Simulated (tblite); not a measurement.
**triplet KCl at 3 levels**

Aim: a comparison of 3 runs (GFN2-xTB, IPEA1-xTB, GFN1-xTB) of triplet KCl. 

The results are computed with tblite 0.8.0.

9 further runs of the same task are left out: 9 set aside as unsound or not needed.

## (1) The system as given

The species is KCl (2 atoms), meant as a triplet with charge 0. SMILES of the parent species: `[Cl][K]`. Geometry: relaxed at PBE0-D4/def2-TZVP. That shape belongs to the parent species and isn't relaxed for this state.

Bond lengths: Cl1–K2 2.684 Å.

## (2) Energy and forces at GFN2-xTB (run 1)

Input file input.xyz:

```xyz
2

Cl     1.142550    -0.405560     0.575750
K     -1.142550     0.405560    -0.575750
```

Input file calc.py:

```python
import json
import numpy as np
from ase.io import read
from tblite.ase import TBLite
from ase.units import Debye

system = read("input.xyz")
start = system.get_positions()

system.calc = TBLite(
    method="GFN2-xTB",
    charge=0,
    multiplicity=3,
    accuracy=0.1,
    spin_polarization=1.0,
)
print(f"Potential energy: {system.get_potential_energy():.6f} eV")
print(f"Dipole: {np.linalg.norm(system.get_dipole_moment()) / Debye:.4f} D")
print("Charges:", np.round(system.get_charges(), 4))
print("Forces (eV/angstrom):")
for a, F in zip(system, system.get_forces()):
    print(f"{a.symbol:<2} {F[0]:11.6f} {F[1]:11.6f} {F[2]:11.6f}")
json.dump(dict(energy=system.get_potential_energy(), forces=system.get_forces().tolist(), dipole=system.get_dipole_moment().tolist(), charges=system.get_charges().tolist(),
               symbols=system.get_chemical_symbols(), start=start.tolist(), final=system.positions.tolist()), open("results.json", "w"))
```

Started as:

```sh
$ python calc.py
```

Output:

```text
------------------------------------------------------------
  cycle        total energy    energy error   density error
------------------------------------------------------------
      1     -4.644594274319  -4.6462763E+00   5.4670566E-01
      2     -4.645134264481  -5.3999016E-04   3.2483784E-01
      3     -4.645775283920  -6.4101944E-04   2.7441904E-02
      4     -4.645901904998  -1.2662108E-04   1.8416570E-02
      5     -4.646015416584  -1.1351159E-04   1.3802016E-02
      6     -4.646144606822  -1.2919024E-04   3.8212259E-03
      7     -4.646148759032  -4.1522103E-06   1.4234280E-03
      8     -4.646151626885  -2.8678527E-06   4.3692766E-04
      9     -4.646151631168  -4.2824810E-09   4.0584310E-05
     10     -4.646151631173  -5.0048854E-12   3.6654727E-05
     11     -4.646151631197  -2.4306779E-11   3.2233164E-07
------------------------------------------------------------

 total:                                   0.001 sec
Potential energy: -126.428226 eV
Dipole: 5.3712 D
Charges: [ 0.006 -0.006]
Forces (eV/angstrom):
Cl    0.528065   -0.187442    0.266101
K    -0.528065    0.187442   -0.266101
```

Wall time 0.55 s (1 thread of Intel Xeon 6975P-C (Granite Rapids), shared host); peak memory 0.089 GiB.

## (3) Energy and gradient at IPEA1-xTB (run 2)

Input file job.py:

```python
import json
import numpy as np
from ase import Atoms
from ase.units import Bohr
from tblite.ase import TBLite
from ase.units import kJ, mol as mol_
from ase.units import Debye

mol = Atoms(["Cl", "K"], positions=Bohr * np.array([
    [2.159107, -0.766397, 1.088010],
    [-2.159107, 0.766397, -1.088010],
]))
start = mol.get_positions()

mol.calc = TBLite(
    method="IPEA1-xTB",
    charge=0,
    multiplicity=3,
    accuracy=0.1,
    spin_polarization=1.0,
)
print(f"Energy: {mol.get_potential_energy() / (kJ / mol_):.6f} kJ/mol")
print(f"Dipole: {np.linalg.norm(mol.get_dipole_moment()) / Debye:.4f} D")
print("Charges:", np.round(mol.get_charges(), 4))
print("Forces (eV/angstrom):")
for a, F in zip(mol, mol.get_forces()):
    print(f"{a.symbol:<2} {F[0]:11.6f} {F[1]:11.6f} {F[2]:11.6f}")
json.dump(dict(energy=mol.get_potential_energy(), forces=mol.get_forces().tolist(), dipole=mol.get_dipole_moment().tolist(), charges=mol.get_charges().tolist(),
               symbols=mol.get_chemical_symbols(), start=start.tolist(), final=mol.positions.tolist()), open("results.json", "w"))
```

Started as:

```sh
$ python job.py
```

Output:

```text
------------------------------------------------------------
  cycle        total energy    energy error   density error
------------------------------------------------------------
      1     -4.528752085506  -4.5307823E+00   4.3058361E-01
      2     -4.530668323871  -1.9162384E-03   2.5648000E-01
      3     -4.531182734898  -5.1441103E-04   1.1343405E-02
      4     -4.531219497469  -3.6762572E-05   1.4086291E-03
      5     -4.531220024485  -5.2701607E-07   1.6826760E-04
      6     -4.531220025747  -1.2616637E-09   2.4618547E-06
      7     -4.531220025748  -1.0009771E-12   1.3060521E-06
------------------------------------------------------------

 total:                                   0.002 sec
Energy: -11896.716541 kJ/mol
Dipole: 6.6025 D
Charges: [ 0.1646 -0.1646]
Forces (eV/angstrom):
Cl    0.136414   -0.048422    0.068741
K    -0.136414    0.048422   -0.068741
```

Wall time 0.18 s (1 thread of Intel Xeon 6975P-C (Granite Rapids), shared host).

## (4) Energy and gradient at GFN1-xTB (run 3)

Input file job.py:

```python
"""GFN1-xTB energy and gradient"""
import json
import numpy as np
from tblite.interface import Calculator

symbols = ["Cl", "K"]
numbers = np.array([17, 19])
positions = np.array([  # bohr
    [2.159107, -0.766397, 1.088010],
    [-2.159107, 0.766397, -1.088010],
])

xtb = Calculator("GFN1-xTB", numbers, positions, charge=0, uhf=2)
xtb.set("verbosity", 0)
xtb.set("accuracy", 0.1)
res = xtb.singlepoint()

print(f"Total energy: {res.get('energy'):.8f} Eh")
eps = np.atleast_2d(res.get("orbital-energies")) * 27.211386
occ = np.atleast_2d(res.get("orbital-occupations"))
filled = occ.sum(axis=0) if eps.shape[0] == 1 else occ[0]
homo = np.nonzero(filled > 0.5)[0].max()
print("  MO   occupation   energy/eV")
for i in range(max(0, homo - 4), min(eps.shape[1], homo + 5)):
    print(f"{i + 1:4d} {filled[i]:10.4f} {eps[0, i]:12.4f}")
mu = res.get("dipole") * 2.541746
print(f"|mu|: {np.linalg.norm(mu):.4f} D, components " + " ".join(f"{c:.4f}" for c in mu))
q = res.get("charges")
g = res.get("gradient")
print("atom     charge      dE/dx        dE/dy        dE/dz   (Eh/bohr)")
for i, s in enumerate(symbols):
    print(f"{s:<2}{i + 1:<3} {q[i]:9.4f} {g[i, 0]:12.7f} {g[i, 1]:12.7f} {g[i, 2]:12.7f}")
print(f"gradient norm {np.linalg.norm(g):.6f} Eh/bohr")
out = {k: np.asarray(res.get(k)).tolist() for k in ("energy", "gradient", "charges", "dipole", "orbital-energies", "orbital-occupations")}
out.update(symbols=symbols, positions=(positions * 0.529177210903).tolist())
json.dump(out, open("results.json", "w"))
```

Started as:

```sh
$ python job.py
```

Output:

```text
Total energy: -4.39056949 Eh
  MO   occupation   energy/eV
   1     2.0000     -26.1560
   2     1.7303     -13.9254
   3     1.7303     -13.9254
   4     1.5395     -13.9037
   5     1.0000      -5.7706
   6     0.0000      -3.6061
   7     0.0000      -3.6061
   8     0.0000      -2.6023
   9     0.0000      -2.5989
|mu|: 5.7506 D, components 4.8954 -1.7377 2.4669
atom     charge      dE/dx        dE/dy        dE/dz   (Eh/bohr)
Cl1      0.1272   -0.0048984    0.0017387   -0.0024684
K 2     -0.1272    0.0048984   -0.0017387    0.0024684
gradient norm 0.008138 Eh/bohr
```

Run time: 0.12 s. Hardware: 1 thread of Intel Xeon 6975P-C (Granite Rapids), shared host.

## (5) Overview of the runs

| run | level | spin polarization | energy (Eh) | dipole moment (D) | largest force (eV/Å) | wall time |
| --- | --- | --- | --- | --- | --- | --- |
| 1 | GFN2-xTB | 1 | -4.646152 | 5.37 | 0.620 | 0.55 s |
| 2 | IPEA1-xTB | 1 | -4.531220 | 6.60 | 0.160 | 0.18 s |
| 3 | GFN1-xTB | – | -4.390569 | 5.75 | 0.296 | 0.12 s |

## (6) Outcome

```
                                    quantity        value
                         run 3: total energy  -4.39057 Eh
                        run 3: dipole moment       5.75 D
run 3: HOMO energy (as the program lists it)     -5.77 eV
run 3: LUMO energy (as the program lists it)     -3.61 eV
             run 3: largest force on an atom   0.296 eV/Å
```

**Reading.** The dipole moment (its size) runs from 5.37 D (GFN2-xTB) to 6.60 D (IPEA1-xTB). Force-field and semi-empirical energies have zeros of their own, so their totals don't compare. All runs together took 0.85 s, the longest 0.55 s.
